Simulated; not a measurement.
# MgCd7: what a guessed cell relaxes into, part 2 of 2

The task: take a trial cell of MgCd7 to zero force and stress.

DFT PBE, scalar-relativistic, plane waves, PAW.

## (4) Final relaxation

The end of the coarse run is made exact in the group found at a tolerance of 0.06 Å and reduced to its primitive cell.

File input.yaml:

```yaml
crystal:
  lattice:
    - [8.5620409703, 0.0, 0.0]
    - [0.0, 8.5620409703, 0.0]
    - [0.0, 0.0, 8.5620409703]
  atoms:
    - { symbol: Mg, position: [0.0, 0.0, 0.0] }
    - { symbol: Cd, position: [0.3320296274, 0.0, 0.0] }
    - { symbol: Cd, position: [0.6679703726, 0.0, 0.0] }
    - { symbol: Cd, position: [0.0, 0.3320296274, 0.0] }
    - { symbol: Cd, position: [0.0, 0.6679703726, 0.0] }
    - { symbol: Cd, position: [0.0, 0.0, 0.3320296274] }
    - { symbol: Cd, position: [0.0, 0.0, 0.6679703726] }
    - { symbol: Cd, position: [0.5, 0.5, 0.5] }
basis:
  ecutwfc: 420
kpoints:
  mp_grid: { grid: [6, 6, 6] }
hamiltonian:
  xc: pbe
scf:
  occupations: { method: gaussian, width: 0.1 }
output:
  forces: true
  stress: true
  eigenvalues: true
  write_density: true
  write_potential: true
  elf: true
  volumetric_format: npy
relax:
  adjacent_minimum: "off"
  f_tol: 0.01
  max_steps: 80
  cell: { stress_tol: 0.05 }
```

Launch:

```console
$ dft run input.yaml --threads 1 --pin off --max-ram 2560MiB --backend cpu --events-out ev --progress --plain --runs-dir out
```

The program printed (excerpt; [...] marks lines left out):

```text
Warning: RAYON_NUM_THREADS=1 ignored (pool sized by the plan → 1); use --threads N
[...]
Pseudopotentials: kind: paw
Pseudopotential: Mg, paw, valence charge 10, recommended cutoff 420 eV (normal), Mg.paw
Pseudopotential: Cd, paw, valence charge 20, recommended cutoff 420 eV (normal), Cd.paw
Functional definition: PBE
[...]
Crystal: 8 atoms, lattice volume = 627.671 Å³
Basis set: ecut = 420 eV, 12197 PW (Γ), exchange–correlation on 120×120×120 points (8 copies of the dense FFT grid, shifted against one another)
Bands: 90, of which v1, the nominal top of the filled ones, is band 75 counted from 1 (74 counted from 0)
Symmetry: 48 space group operations
Space group: Pm-3m (ITA 221), of the structure as read, at distance tolerance 8.6e-5 Å
k-points: 20 of 216
[...]
SCF iter   1: F=—  HF=-59700.677790 eV  |F-HF|=—  |Δ(HF+E_count)|=         —  Δρ=1.15e-3  dr2=1.04e-2  ethr=1.77e-3  ⟨swp⟩=8.3  Hψ=7237  notcnv=0
[...]
WARN: The input density's exchange-correlation potential varies sharply where the density is thin. Do not read a vacuum level from v_tot or v_xc, or from such a field of the output density. On a cell that repeats whose density bears no net charge and no dipole along the vacuum's axis use [...]
  atom   6  Cd    -0.00000000     0.00000000    -0.00351593
  atom   7  Cd     0.00000000     0.00000000     0.00351593
  atom   8  Cd     0.00000000     0.00000000     0.00000000
[...]
--- Stress (GPa, compression-positive) ---
        0.010512      -0.000000       0.000000
       -0.000000       0.010512       0.000000
       -0.000000       0.000000       0.010512
  P = ⅓ Tr σ = 0.0105 GPa (0.105 kbar)
--- Band table (eV; the first three rows and the last of 20) ---
[...]
--- Relaxed structure (1 steps of the walk, 1 accepted, 1 SCFs on fresh bases) ---
  F+E_penalty+E_count = -59700.68424406 eV   max|allowed force component| = 3.516e-3 eV/Å   (the final SCF, on the basis selected at the relaxed cell)
  cell:  # Å, volume = 627.6708 Å³
    - [8.5620409703, 0.0, 0.0]
    - [0.0, 8.5620409703, 0.0]
    - [0.0, 0.0, 8.5620409703]
  atoms:
    - { symbol: Mg, position: [0.0, 0.0, 0.0] }
    - { symbol: Cd, position: [0.3320296274, 0.0, 0.0] }
    - { symbol: Cd, position: [0.6679703726, 0.0, 0.0] }
    - { symbol: Cd, position: [0.0, 0.3320296274, 0.0] }
    - { symbol: Cd, position: [0.0, 0.6679703726, 0.0] }
    - { symbol: Cd, position: [0.0, 0.0, 0.3320296274] }
    - { symbol: Cd, position: [0.0, 0.0, 0.6679703726] }
    - { symbol: Cd, position: [0.5, 0.5, 0.5] }
```

Wall time 5.3 min (1 thread of Intel Xeon at 2.50GHz (Skylake/Cascade Lake), shared host); peak memory 1.2 GiB.

Step by step:

```csv
step,E - E(step 1) (eV/cell),largest force component (eV/Å),pressure (GPa),volume (Å³)
1,0.0000,0.0035,0.01,627.67
2,0.0000,0.0035,0.01,627.67
```

Step 1 is the start. Step 2 repeats the geometry before it on a plane-wave basis chosen anew for that cell, so its energy need not be comparable with the rows above.

|  | before | after | change |
| --- | --- | --- | --- |
| a (Å) | 8.562 | 8.562 | 0.0 % |
| b (Å) | 8.562 | 8.562 | 0.0 % |
| c (Å) | 8.562 | 8.562 | 0.0 % |
| volume (Å³/atom) | 78.46 | 78.46 | 0.0 % |
| shortest distance (Å) | 2.843 | 2.843 | 0.0 % |
| space group (0.01 Å) | Pm-3m | Pm-3m | same |

The run keeps the 48 symmetry operations of the start, so it could not have lowered the symmetry.

Density in a lattice plane of the grid's cell (edges 8.56 and 8.56 Å, at 0.000 of the third edge), which holds Mg and Cd.

Ten even steps from ' ' (0.00 e/Å³) to '@' (31.42 e/Å³):
```
::            ::--::          ::--::            
                                                
                                                
                                                
..                                              
**--                                          --
##==..                                      ..==
::..                                          ..
                                                
                                                
                                                
::..                                          ..
##==..                                      ..==
**--                                          --
..                                              
                                                
                                                
                                                
::            ::--::          ::--::            
@@--        ..++%%==          ==%%++..        --
```
Columns run along the first of these edges and rows up along the second, over one cell in 24 and 20 even steps from the bottom left corner. Atoms in the plane (fractional): Mg at (0.00, 0.00), Cd at (0.33, 0.00), Cd at (0.67, 0.00), Cd at (0.00, 0.33), Cd at (0.00, 0.67).

ELF in the same plane.

Values, 12 rows by 12 columns:
```
0.21 0.09 0.43 0.27 0.44 0.26 0.35 0.26 0.44 0.27 0.43 0.09
0.45 0.43 0.28 0.22 0.23 0.26 0.30 0.26 0.23 0.22 0.28 0.43
0.43 0.27 0.22 0.07 0.09 0.11 0.09 0.11 0.09 0.07 0.22 0.27
0.91 0.44 0.23 0.09 0.01 0.01 0.01 0.01 0.01 0.09 0.23 0.44
0.41 0.26 0.26 0.11 0.01 0.00 0.00 0.00 0.01 0.11 0.26 0.26
0.31 0.35 0.30 0.09 0.01 0.00 0.00 0.00 0.01 0.09 0.30 0.35
0.41 0.26 0.26 0.11 0.01 0.00 0.00 0.00 0.01 0.11 0.26 0.26
0.91 0.44 0.23 0.09 0.01 0.01 0.01 0.01 0.01 0.09 0.23 0.44
0.43 0.27 0.22 0.07 0.09 0.11 0.09 0.11 0.09 0.07 0.22 0.27
0.45 0.43 0.28 0.22 0.23 0.26 0.30 0.26 0.23 0.22 0.28 0.43
0.21 0.09 0.43 0.27 0.44 0.26 0.35 0.26 0.44 0.27 0.43 0.09
0.19 0.21 0.45 0.43 0.91 0.41 0.31 0.41 0.91 0.43 0.45 0.21
```
Columns run along the first of these edges and rows up along the second, over one cell in 12 and 12 even steps from the bottom left corner. Atoms in the plane (fractional): Mg at (0.00, 0.00), Cd at (0.33, 0.00), Cd at (0.67, 0.00), Cd at (0.00, 0.33), Cd at (0.00, 0.67).

Both are smooth fields of the valence electrons: close to the nuclei they are not physical.

Outside the cores ELF peaks at 0.47 on the Mg–Cd line, 1.4 Å from Mg.

## (5) Outcome

The summary covers parts 1 to 2. Changes of volume or cell count from the first structure of part 1.

| quantity | value |
| --- | --- |
| symmetry at the end (tolerance 0.05 Å) | space group Pm-3m (No. 221) |
| conventional cell | a = 8.562 Å, b = 8.562 Å, c = 8.562 Å, α = 90.00°, β = 90.00°, γ = 90.00° |
| volume | 78.46 Å³/atom |
| energy over the elements | +0.54 eV/atom |
| gap on the mesh | none (metal) |

The space group Pm-3m (No. 221) is kept, and the volume per atom grows by 206.7 % from the first guess. The formation energy is positive, so the separate elements lie lower. No finished test with a distortion of lower symmetry is shown, so the end may be a saddle point.
